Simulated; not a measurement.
# AlGa3Sb4: a trial structure relaxed, part 3 of 3

The task: take a trial cell of AlGa3Sb4 to zero force and stress.

DFT PBE, scalar-relativistic, plane waves, PAW. Earlier steps stand in the parts before.

## 4. Final relaxation

The end of the coarse run is made exact in the group found at a tolerance of 0.06 Å and reduced to its primitive cell.

Input file input.yaml:

```yaml
crystal:
  lattice:
    - [6.2039856457, 0.0, 0.0]
    - [0.0, 6.2039856457, 0.0]
    - [0.0, 0.0, 6.2039856457]
  atoms:
    - { symbol: Al, position: [0.0, 0.0, 0.0] }
    - { symbol: Ga, position: [0.5, 0.0, 0.5] }
    - { symbol: Ga, position: [0.5, 0.5, 0.0] }
    - { symbol: Ga, position: [0.0, 0.5, 0.5] }
    - { symbol: Sb, position: [0.7498797107, 0.2501202893, 0.2501202893] }
    - { symbol: Sb, position: [0.7498797107, 0.7498797107, 0.7498797107] }
    - { symbol: Sb, position: [0.2501202893, 0.2501202893, 0.7498797107] }
    - { symbol: Sb, position: [0.2501202893, 0.7498797107, 0.2501202893] }
basis:
  ecutwfc: 420
kpoints:
  mp_grid: { grid: [6, 6, 6] }
hamiltonian:
  xc: pbe
scf:
  occupations: { method: gaussian, width: 0.01 }
output:
  forces: true
  stress: true
  eigenvalues: true
relax:
  adjacent_minimum: "off"
  f_tol: 0.01
  max_steps: 80
  cell: { stress_tol: 0.05 }
```

Run with:

```
dft run input.yaml --threads 1 --pin off --max-ram 2560MiB --backend cpu --events-out ev --progress --plain --runs-dir out
```

Output:

```text
Warning: RAYON_NUM_THREADS=1 ignored (pool sized by the plan → 1); use --threads N
Engine: dft, x86_64-unknown-linux-gnu
Pseudopotentials: kind: paw
Pseudopotential: Al, paw, valence charge 3, recommended cutoff 420 eV (normal), Al.paw
Pseudopotential: Ga, paw, valence charge 13, recommended cutoff 420 eV (normal), Ga.paw
Pseudopotential: Sb, paw, valence charge 15, recommended cutoff 420 eV (normal), Sb.paw
Functional definition: PBE
  parameter kappa = 0.804
  parameter beta = 0.06672455060314922
  exchange = pbe_x(kappa = kappa, mu = beta*pi^2/3)
  correlation = pbe_c(beta = beta)
Crystal: 8 atoms, lattice volume = 238.788 Å³
Basis set: ecut = 420 eV, 4697 PW (Γ), exchange–correlation on 90×90×90 points (8 copies of the dense FFT grid, shifted against one another)
Bands: 62, of which v1, the nominal top of the filled ones, is band 51 counted from 1 (50 counted from 0)
Symmetry: 24 space group operations
Space group: P-43m (ITA 215), of the structure as read, at distance tolerance 6.2e-5 Å
k-points: 20 of 216 (time reversal used)
Non-local potential: Al, projectors of the file, l = 0: 2, l = 1: 2, l = 2: 1
Non-local potential: Ga, projectors of the file, l = 0: 2, l = 1: 2, l = 2: 3, l = 3: 1
Non-local potential: Sb, projectors of the file, l = 0: 2, l = 1: 2, l = 2: 2, l = 3: 2
PAW form: soft (Blöchl's): semilocal exchange-correlation on the pseudo side does not see the compensation charge
PAW one-centre angular grid: Al, 110 points (default); XC on 64 Gauss nodes
PAW one-centre angular grid: Ga, 590 points (default); XC on 64 Gauss nodes
PAW one-centre angular grid: Sb, 590 points (default); XC on 64 Gauss nodes
Initial density: superposition of atomic densities (neutral atoms: chi_scale 0, normalization atom), corrected by the library's trained network
Initial wavefunctions: pseudopotential atomic-orbital guess
Functional: x = pbe(κ = 0.804, μ = 0.2195149727645171), c = pbe(β = 0.06672455060314922)
SCF iter   1: F=—  HF=-37825.840725 eV  |F-HF|=—  |Δ(HF+E_count)|=         —  Δρ=1.39e-3  dr2=8.99e-3  ethr=1.77e-3  ⟨swp⟩=6.8  Hψ=4830  notcnv=0  defer=2
preconditioner: auto → Resta (q_TF=auto, 2.368 Å⁻¹)  ε∞=3.2  [insulator: Δε(μ)=0.092 eV  Ē_g=12.751 eV  σ=0.010 eV  W_gap=1.00  n_scr=56 (ndim 8)  ℏωp=18.9 eV  f_vac=0.081  D(μ)=0.00/eV (n_scr^D=0)  ε∞_Penn≈3.2]
SCF iter   2: F=—  HF=-37825.834240 eV  |F-HF|=—  |Δ(HF+E_count)|=   6.48e-3  Δρ=8.23e-4  dr2=3.47e-3  ethr=8.81e-6  ⟨swp⟩=2.7  Hψ=2211  notcnv=0  defer=107
SCF iter   3: F=—  HF=-37825.834904 eV  |F-HF|=—  |Δ(HF+E_count)|=   6.64e-4  Δρ=7.27e-4  dr2=7.58e-4  ethr=3.40e-6  ⟨swp⟩=2.0  Hψ=1866  notcnv=0  defer=107
SCF iter   4: F=—  HF=-37825.834231 eV  |F-HF|=—  |Δ(HF+E_count)|=   6.73e-4  Δρ=2.17e-4  dr2=1.33e-4  ethr=7.43e-7  ⟨swp⟩=2.0  Hψ=1866  notcnv=0  defer=107
SCF iter   5: F=—  HF=-37825.834261 eV  |F-HF|=—  |Δ(HF+E_count)|=   3.00e-5  Δρ=7.61e-5  dr2=2.51e-5  ethr=1.30e-7  ⟨swp⟩=2.0  Hψ=2153  notcnv=0  defer=107
SCF iter   6: F=—  HF=-37825.834297 eV  |F-HF|=—  |Δ(HF+E_count)|=   3.59e-5  Δρ=3.14e-5  dr2=1.94e-6  ethr=2.46e-8  ⟨swp⟩=2.0  Hψ=1753  notcnv=0  defer=107
SCF iter   7: F=-37825.834300 eV  HF=-37825.834300 eV  |F-HF|=2.53e-7  |Δ(HF+E_count)|=   3.36e-6  Δρ=4.90e-6  dr2=7.28e-8  ethr=9.80e-11  ⟨swp⟩=10.5  Hψ=6743  notcnv=0
SCF 1 converged in 7 iterations: F = -37825.834300 eV  dr2 = 7.28e-8
relax step   1: F+E_penalty+E_count = -37825.83430012 eV  Δ(F+E_penalty+E_count) = +0.000e0 eV  max|allowed force component| = 6.228e-4 eV/Å  Δτ_max = 0.0000 Å  P = +0.277 GPa  Ω = 238.788 Å³  (7 SCF iters, dr2 threshold 1.00e-7 eV, accepted)
Crystal: 8 atoms, lattice volume = 241.091 Å³
Basis set: ecut = 420 eV, 4729 PW (Γ), exchange–correlation on 90×90×90 points (8 copies of the dense FFT grid, shifted against one another)
Initial density: handed on by an earlier stage of this run
Initial wavefunctions: those handed on with the density
iter 1 solved again at ethr=6.47e-7 eV; its pass at ethr=3.10e-3 eV (dr2=6.60e-4 eV) is discarded
SCF iter   1: F=—  HF=-37825.834607 eV  |F-HF|=—  |Δ(HF+E_count)|=         —  Δρ=2.98e-4  dr2=2.82e-4  ethr=6.47e-7  ⟨swp⟩=3.6  Hψ=5381  notcnv=0
preconditioner: auto → Resta (q_TF=auto, 2.364 Å⁻¹)  ε∞=3.2  [insulator: Δε(μ)=0.032 eV  Ē_g=12.710 eV  σ=0.010 eV  W_gap=0.98  n_scr=56 (ndim 8)  ℏωp=18.8 eV  f_vac=0.074  D(μ)=0.13/eV (n_scr^D=0)  ε∞_Penn≈3.2]
SCF iter   2: F=—  HF=-37825.834598 eV  |F-HF|=—  |Δ(HF+E_count)|=   8.86e-6  Δρ=1.80e-4  dr2=1.10e-4  ethr=2.77e-7  ⟨swp⟩=1.0  Hψ=1240  notcnv=0
SCF iter   3: F=—  HF=-37825.834606 eV  |F-HF|=—  |Δ(HF+E_count)|=   7.64e-6  Δρ=3.68e-5  dr2=4.90e-6  ethr=1.08e-7  ⟨swp⟩=2.0  Hψ=1560  notcnv=0
SCF iter   4: F=—  HF=-37825.834609 eV  |F-HF|=—  |Δ(HF+E_count)|=   3.90e-6  Δρ=2.28e-5  dr2=1.09e-6  ethr=4.80e-9  ⟨swp⟩=2.0  Hψ=1860  notcnv=0
SCF iter   5: F=—  HF=-37825.834610 eV  |F-HF|=—  |Δ(HF+E_count)|=   2.84e-7  Δρ=9.07e-6  dr2=2.31e-7  ethr=1.07e-9  ⟨swp⟩=2.0  Hψ=1860  notcnv=0
SCF iter   6: F=-37825.834610 eV  HF=-37825.834610 eV  |F-HF|=3.77e-8  |Δ(HF+E_count)|=   5.47e-7  Δρ=2.20e-6  dr2=1.19e-8  ethr=1.89e-10  ⟨swp⟩=6.2  Hψ=4685  notcnv=0
SCF 2 converged in 6 iterations: F = -37825.834610 eV  dr2 = 1.19e-8
relax step   2: F+E_penalty+E_count = -37825.83461029 eV  Δ(F+E_penalty+E_count) = -3.102e-4 eV  max|allowed force component| = 7.835e-4 eV/Å  Δτ_max = 0.0002 Å  P = -0.165 GPa  Ω = 241.091 Å³  energy of the carried Pulay correction = -4.679e-4 eV  (6 SCF iters, dr2 threshold 1.92e-7 eV, accepted)
Crystal: 8 atoms, lattice volume = 240.228 Å³
iter 1 solved again at ethr=9.59e-8 eV; its pass at ethr=3.10e-3 eV (dr2=9.78e-5 eV) is discarded
SCF iter   1: F=—  HF=-37825.835221 eV  |F-HF|=—  |Δ(HF+E_count)|=         —  Δρ=1.13e-4  dr2=3.90e-5  ethr=9.59e-8  ⟨swp⟩=3.1  Hψ=5082  notcnv=0
preconditioner: auto → Resta (q_TF=auto, 2.365 Å⁻¹)  ε∞=3.2  [insulator: Δε(μ)=0.054 eV  Ē_g=12.724 eV  σ=0.010 eV  W_gap=1.00  n_scr=56 (ndim 8)  ℏωp=18.9 eV  f_vac=0.069  D(μ)=0.00/eV (n_scr^D=0)  ε∞_Penn≈3.2]
SCF iter   2: F=—  HF=-37825.835236 eV  |F-HF|=—  |Δ(HF+E_count)|=   1.56e-5  Δρ=6.77e-5  dr2=1.50e-5  ethr=3.83e-8  ⟨swp⟩=1.2  Hψ=1244  notcnv=0
SCF iter   3: F=—  HF=-37825.835237 eV  |F-HF|=—  |Δ(HF+E_count)|=   1.05e-6  Δρ=1.33e-5  dr2=6.59e-7  ethr=1.47e-8  ⟨swp⟩=2.0  Hψ=1558  notcnv=0
SCF iter   4: F=—  HF=-37825.835238 eV  |F-HF|=—  |Δ(HF+E_count)|=   4.40e-7  Δρ=7.74e-6  dr2=1.28e-7  ethr=6.46e-10  ⟨swp⟩=3.0  Hψ=2272  notcnv=0
SCF iter   5: F=-37825.835238 eV  HF=-37825.835238 eV  |F-HF|=4.86e-8  |Δ(HF+E_count)|=   4.92e-8  Δρ=3.31e-6  dr2=3.10e-8  ethr=6.66e-11  ⟨swp⟩=6.0  Hψ=4495  notcnv=0
SCF 3 converged in 5 iterations: F = -37825.835238 eV  dr2 = 3.10e-8
relax step   3: F+E_penalty+E_count = -37825.83523767 eV  Δ(F+E_penalty+E_count) = -6.274e-4 eV  max|allowed force component| = 4.355e-4 eV/Å  Δτ_max = 0.0001 Å  P = -0.002 GPa  Ω = 240.228 Å³  energy of the carried Pulay correction = -2.931e-4 eV  (5 SCF iters, dr2 threshold 6.79e-8 eV, accepted)
Initial wavefunctions: pseudopotential atomic-orbital guess (no wavefunctions were taken with the density)
iter 1 solved again at ethr=3.24e-7 eV; its pass at ethr=3.10e-3 eV (dr2=3.31e-4 eV) is discarded
SCF iter   1: F=—  HF=-37825.835198 eV  |F-HF|=—  |Δ(HF+E_count)|=         —  Δρ=6.07e-5  dr2=2.51e-7  ethr=3.24e-7  ⟨swp⟩=4.4  Hψ=8252  notcnv=0
eigensolver tolerance schedule: the retry pair's looser diagonalisation over-reported the residual by 1315.96 of it (diagonalisation noise at 0.16 of the residual, at the tolerance the schedule requests for it); recorded, not acted on — ethr = c·dr2/N_el stays at c = 1.0e-1
preconditioner: auto → Resta (q_TF=auto, 2.365 Å⁻¹)  ε∞=3.2  [insulator: Δε(μ)=0.055 eV  Ē_g=12.724 eV  σ=0.010 eV  W_gap=1.00  n_scr=56 (ndim 8)  ℏωp=18.9 eV  f_vac=0.070  D(μ)=0.00/eV (n_scr^D=0)  ε∞_Penn≈3.2]
SCF iter   2: F=—  HF=-37825.835443 eV  |F-HF|=—  |Δ(HF+E_count)|=   2.45e-4  Δρ=3.07e-5  dr2=7.51e-8  ethr=2.46e-10  ⟨swp⟩=2.4  Hψ=2249  notcnv=0
SCF iter   3: F=—  HF=-37825.835520 eV  |F-HF|=—  |Δ(HF+E_count)|=   7.75e-5  Δρ=1.67e-6  dr2=3.57e-9  ethr=7.36e-11  ⟨swp⟩=2.0  Hψ=1855  notcnv=0
SCF iter   4: F=—  HF=-37825.835520 eV  |F-HF|=—  |Δ(HF+E_count)|=   8.36e-8  Δρ=7.44e-7  dr2=9.26e-10  ethr=3.50e-12  ⟨swp⟩=2.0  Hψ=1860  notcnv=0
SCF iter   5: F=—  HF=-37825.835521 eV  |F-HF|=—  |Δ(HF+E_count)|=   1.84e-8  Δρ=4.33e-7  dr2=3.47e-10  ethr=1.00e-12  ⟨swp⟩=2.0  Hψ=1835  notcnv=0
SCF iter   6: F=-37825.835521 eV  HF=-37825.835521 eV  |F-HF|=4.37e-11  |Δ(HF+E_count)|=   9.09e-9  Δρ=7.94e-8  dr2=1.54e-11  ethr=1.00e-12  ⟨swp⟩=3.0  Hψ=4486  notcnv=0
SCF 4 converged in 6 iterations: F = -37825.835521 eV  dr2 = 1.54e-11
relax step   4: F+E_penalty+E_count = -37825.83552051 eV  Δ(F+E_penalty+E_count) = -2.828e-4 eV  max|allowed force component| = 4.414e-4 eV/Å  Δτ_max = 0.0000 Å  P = -0.002 GPa  Ω = 240.228 Å³  stress off target by 2.46e-3 GPa  SCF on the basis re-selected at this cell (its energy is not comparable with the rows above)  (6 SCF iters)
basis re-selected at this cell: Δ(F+E_penalty+E_count) = -2.828e-4 eV, ΔP = -0.000 GPa vs the last step (what re-selecting the basis moved, of the pressure what is left beyond the Pulay correction that the steps carried, after the strain that the cell walked since its last selection, with what the two solves' SCF thresholds leave and, on support functions, any second-order correction that the steps lacked; it is no measure of the basis error at this ecutwfc). This SCF's stress stands 2.46e-3 GPa from its target on what of the cell is left free (relax.cell.stress_tol is 5.00e-2 GPa) and its largest allowed force component is 4.41e-4 eV/Å (relax.f_tol is 1.00e-2 eV/Å): within both
SCF converged after 6 iterations
Free energy (F): -37825.835521 eV
Harris-Foulkes:  -37825.835521 eV  (|F-HF|=4.37e-11)
Internal energy: -37825.835520 eV  (E = F + TS)
E sigma→0 (E₀):  -37825.835520 eV
Entropy (-TS):   -0.000000 eV (-0.000 meV/atom)
Fermi energy:    6.801537 eV
--- Per-component energies (eV) ---
  E_band       = -1044.564282
  E_kinetic    = 1194.766941
  E_local      = -14297.726396  (includes V_loc(G=0)·N_el)
  E_nonlocal   = 2735.344335
  E_hartree    = 6564.551007
  E_xc         = -797.501086
  E_vxc        = -583.601093  (∫ρ·V_xc dr)
  E_paw        = -24739.076213  (= ΣΔE_a)
  E_vpaw       = -3222.449683  (= ΣTr[D̂ρ^β])
  E_aug_tail   = -0.000362  (compensation charges beyond the density's cutoff)
  E_ewald      = -8486.193746
  E_smearing   = -0.000000  (= −TS)
  E_closure    = 0.000000  (closes the sum)
  Σ components = -37825.835521   (vs F -37825.835521, Δ=0.00e0)
--- Forces (eV/Å), atoms counted from 1 ---
  atom   1  Al     0.00000000     0.00000000     0.00000000
  atom   2  Ga     0.00000000     0.00000000     0.00000000
  atom   3  Ga     0.00000000    -0.00000000     0.00000000
  atom   4  Ga    -0.00000000    -0.00000000     0.00000000
  atom   5  Sb    -0.00044140     0.00044140     0.00044140
  atom   6  Sb    -0.00044140    -0.00044140    -0.00044140
  atom   7  Sb     0.00044140     0.00044140    -0.00044140
  atom   8  Sb     0.00044140    -0.00044140     0.00044140
  max |Σ_I F_I| component: 2.54e-17 eV/Å
--- Stress (GPa, compression-positive) ---
       -0.002459      -0.000000       0.000000
        0.000000      -0.002459      -0.000000
       -0.000000      -0.000000      -0.002459
  P = ⅓ Tr σ = -0.0025 GPa (-0.025 kbar)
--- Band table (eV; the first three rows and the last of 20) ---
  k-point 0: bands = ["-21.7879", "-21.7879", "-21.7847", "-21.7847", "-21.7847", "-21.7812", "-21.7812", "-21.7812", "-21.7704", "-21.7646", "-21.7646", "-21.7646", "-21.7603", "-21.7603", "-21.7603", "-21.7596", "-21.7596", "-21.7567", "-21.7567", "-21.7567", "-8.0962", "-8.0962", "-8.0962", "-8.0624", "-8.0624", "-8.0624", "-8.0485", "-8.0485", "-8.0485", "-8.0377", "-8.0341", "-8.0341", "-8.0265", "-8.0265", "-8.0256", "-4.2209", "-2.0534", "-2.0534", "-2.0534", "0.2656", "0.2656", "0.9496", "4.4432", "4.4432", "4.4432", "4.4568", "4.4568", "4.4568", "6.7732", "6.7732", "6.7732", "6.8280", "7.6856", "7.6856", "8.1172", "8.1172", "8.1172", "8.3079", "9.6489", "9.6489", "9.6489", "12.6980"]
  k-point 1: bands = ["-21.7877", "-21.7875", "-21.7849", "-21.7845", "-21.7845", "-21.7816", "-21.7813", "-21.7813", "-21.7700", "-21.7650", "-21.7646", "-21.7646", "-21.7603", "-21.7601", "-21.7601", "-21.7597", "-21.7594", "-21.7569", "-21.7569", "-21.7569", "-8.0952", "-8.0952", "-8.0950", "-8.0642", "-8.0622", "-8.0622", "-8.0500", "-8.0500", "-8.0487", "-8.0370", "-8.0339", "-8.0334", "-8.0271", "-8.0265", "-8.0260", "-4.1332", "-2.3472", "-2.0452", "-2.0452", "0.2950", "0.5166", "1.1438", "4.2279", "4.2363", "4.3025", "4.3025", "4.5467", "4.5467", "5.5082", "6.4710", "6.4710", "7.7174", "8.0079", "8.1666", "8.3643", "8.5353", "8.5353", "8.7227", "9.4141", "10.0734", "10.0734", "13.1876"]
  k-point 2: bands = ["-21.7871", "-21.7863", "-21.7855", "-21.7840", "-21.7840", "-21.7828", "-21.7818", "-21.7818", "-21.7690", "-21.7660", "-21.7646", "-21.7646", "-21.7602", "-21.7598", "-21.7598", "-21.7598", "-21.7589", "-21.7574", "-21.7573", "-21.7573", "-8.0931", "-8.0931", "-8.0921", "-8.0681", "-8.0611", "-8.0611", "-8.0536", "-8.0536", "-8.0492", "-8.0352", "-8.0333", "-8.0316", "-8.0286", "-8.0273", "-8.0264", "-3.8752", "-2.9100", "-2.0285", "-2.0285", "0.3576", "0.7519", "1.8891", "3.8539", "3.8833", "4.0532", "4.0532", "4.2387", "4.8309", "4.8309", "5.8719", "5.8719", "7.8610", "8.5347", "8.9312", "9.2970", "9.3770", "9.6007", "9.6007", "9.7510", "11.0223", "11.0223", "12.6910"]
  k-point 19: bands = ["-21.7848", "-21.7848", "-21.7848", "-21.7847", "-21.7847", "-21.7847", "-21.7824", "-21.7824", "-21.7674", "-21.7660", "-21.7660", "-21.7660", "-21.7598", "-21.7598", "-21.7589", "-21.7589", "-21.7589", "-21.7575", "-21.7575", "-21.7575", "-8.0932", "-8.0821", "-8.0821", "-8.0821", "-8.0608", "-8.0608", "-8.0608", "-8.0587", "-8.0587", "-8.0295", "-8.0295", "-8.0295", "-8.0282", "-8.0282", "-8.0282", "-2.8089", "-2.8089", "-2.8089", "-2.6111", "0.7233", "0.7233", "0.7233", "1.2991", "5.7148", "5.7148", "5.7148", "5.7591", "5.7591", "5.7883", "5.7883", "5.7883", "7.1265", "7.1265", "7.1265", "7.9421", "10.3705", "10.3705", "10.5354", "10.5354", "10.5354", "10.6199", "10.6199"]
--- Relaxed structure (3 steps of the walk, 3 accepted, 1 SCFs on fresh bases) ---
  F+E_penalty+E_count = -37825.83552051 eV   max|allowed force component| = 4.414e-4 eV/Å   (the final SCF, on the basis selected at the relaxed cell)
  cell:  # Å, volume = 240.2279 Å³
    - [6.216431034210487, -5.7777898331617076e-34, -2.5679065925163148e-34]
    - [-1.6049416203226963e-33, 6.216431034210487, -8.9876730738071e-33]
    - [-2.5679065925163148e-34, -8.9876730738071e-33, 6.216431034210487]
  atoms:
    - { symbol: Al, position: [-1.91142628928836e-21, -5.461217969395276e-22, 5.461217969395794e-22] }
    - { symbol: Ga, position: [0.5, -5.461217969397011e-22, 0.5] }
    - { symbol: Ga, position: [0.5, 0.5, 5.461217969396681e-22] }
    - { symbol: Ga, position: [-1.9114262892874384e-21, 0.5, 0.5] }
    - { symbol: Sb, position: [0.7499123149061188, 0.25008768509388124, 0.25008768509388124] }
    - { symbol: Sb, position: [0.7499123149061188, 0.7499123149061188, 0.7499123149061188] }
    - { symbol: Sb, position: [0.25008768509388124, 0.25008768509388124, 0.7499123149061188] }
    - { symbol: Sb, position: [0.25008768509388124, 0.7499123149061188, 0.25008768509388124] }
```

Wall time 2.6 min (1 thread of Intel Xeon Platinum 8259CL at 2.50GHz (Skylake/Cascade Lake), shared host); peak memory 0.64 GiB.

Relaxation path:

```
step  energy from step 1 (eV/cell)  largest force component (eV/Å)  pressure (GPa)  volume (Å³)
   1                        0.0000                          0.0006            0.28       238.79
   2                       -0.0003                          0.0008           -0.16       241.09
   3                       -0.0009                          0.0004            0.00       240.23
   4                       -0.0012                          0.0004            0.00       240.23
```

Step 1 is the start. Step 4 repeats the geometry before it on a plane-wave basis chosen anew for that cell, so its energy need not be comparable with the rows above.

|  | before | after | change |
| --- | --- | --- | --- |
| a (Å) | 6.204 | 6.216 | +0.2 % |
| b (Å) | 6.204 | 6.216 | +0.2 % |
| c (Å) | 6.204 | 6.216 | +0.2 % |
| volume (Å³/atom) | 29.85 | 30.03 | +0.6 % |
| shortest distance (Å) | 2.686 | 2.691 | +0.2 % |
| space group (0.01 Å) | P-43m | P-43m | same |

The run keeps the 24 symmetry operations of the start, so it could not have lowered the symmetry.

## 5. Changed: dr2_threshold 1.0e-09

Input file input.yaml:

```yaml
crystal:
  lattice:
    - [6.2164310342, 0.0, 0.0]
    - [0.0, 6.2164310342, 0.0]
    - [0.0, 0.0, 6.2164310342]
  atoms:
    - { symbol: Al, position: [0.0, 0.0, 0.0] }
    - { symbol: Ga, position: [0.5, 0.0, 0.5] }
    - { symbol: Ga, position: [0.5, 0.5, 0.0] }
    - { symbol: Ga, position: [0.0, 0.5, 0.5] }
    - { symbol: Sb, position: [0.7499123149, 0.2500876851, 0.2500876851] }
    - { symbol: Sb, position: [0.7499123149, 0.7499123149, 0.7499123149] }
    - { symbol: Sb, position: [0.2500876851, 0.2500876851, 0.7499123149] }
    - { symbol: Sb, position: [0.2500876851, 0.7499123149, 0.2500876851] }
basis:
  ecutwfc: 420
kpoints:
  mp_grid: { grid: [6, 6, 6] }
hamiltonian:
  xc: pbe
scf:
  occupations: { method: gaussian, width: 0.01 }
  convergence: { dr2_threshold: 1.0e-09 }
output:
  forces: true
  eigenvalues: true
  stress: true
```

Run with:

```
dft run input.yaml --threads 1 --pin off --max-ram 2560MiB --backend cpu --events-out ev --progress --plain --runs-dir out
```

Output, shortened:

```text
Warning: output.stress: scf.convergence.dr2_threshold = 1e-9 eV is looser than the 8e-10 eV advised for a printed stress (1e-10 eV for each atom of the cell: 8). What an SCF threshold leaves in a stress goes as its square root, and in the free energy as the threshold itself, and one [...]
Warning: RAYON_NUM_THREADS=1 ignored (pool sized by the plan → 1); use --threads N
[...]
Pseudopotentials: kind: paw
Pseudopotential: Al, paw, valence charge 3, recommended cutoff 420 eV (normal), Al.paw
Pseudopotential: Ga, paw, valence charge 13, recommended cutoff 420 eV (normal), Ga.paw
[...]
  atom   2  Ga     0.00000000     0.00000000     0.00000000
  atom   3  Ga     0.00000000     0.00000000     0.00000000
  atom   4  Ga     0.00000000    -0.00000000     0.00000000
  atom   5  Sb    -0.00044180     0.00044180     0.00044180
  atom   6  Sb    -0.00044180    -0.00044180    -0.00044180
  atom   7  Sb     0.00044180     0.00044180    -0.00044180
  atom   8  Sb     0.00044180    -0.00044180     0.00044180
[...]
--- Stress (GPa, compression-positive) ---
       -0.002460       0.000000       0.000000
       -0.000000      -0.002460       0.000000
        0.000000      -0.000000      -0.002460
  P = ⅓ Tr σ = -0.0025 GPa (-0.025 kbar)
--- Band table (eV; the first three rows and the last of 20) ---
[...]
```

Run time: 37 s. Hardware: 1 thread of Intel Xeon Platinum 8259CL at 2.50GHz (Skylake/Cascade Lake), shared host; peak memory 0.61 GiB.

```tsv
run	ending	energy change	pressure (GPa)	gap (eV)	force (eV/Å)	cycles	time
step 4	converged	0	0.0	0.05	0.00	-	2.6 min
variant	converged	0.0 meV/atom	0.0	0.05	0.00	9	37 s
```

Same state: the changed convergence setting leaves the energy within 0.5 meV/atom.

## 6. Outcome

The summary covers parts 1 to 3. Changes of volume or cell count from the first structure of part 1.

| quantity | value |
| --- | --- |
| symmetry at the end (tolerance 0.02 Å) | space group P-43m (No. 215) |
| conventional cell | a = 6.216 Å, b = 6.216 Å, c = 6.216 Å, α = 90.00°, β = 90.00°, γ = 90.00° |
| volume | 30.03 Å³/atom |
| energy over the elements | -0.17 eV/atom |
| gap on the mesh | 0.05 eV |

What this shows: The space group P-43m (No. 215) is kept, and the volume per atom grows by 25.3 % from the first guess. It lies below the elements, which doesn't yet make it stable: competing phases were not computed in this session. No finished test with a distortion of lower symmetry is shown, so the end may be a saddle point. These runs have no spin-orbit coupling; with Sb it would split and shift bands.
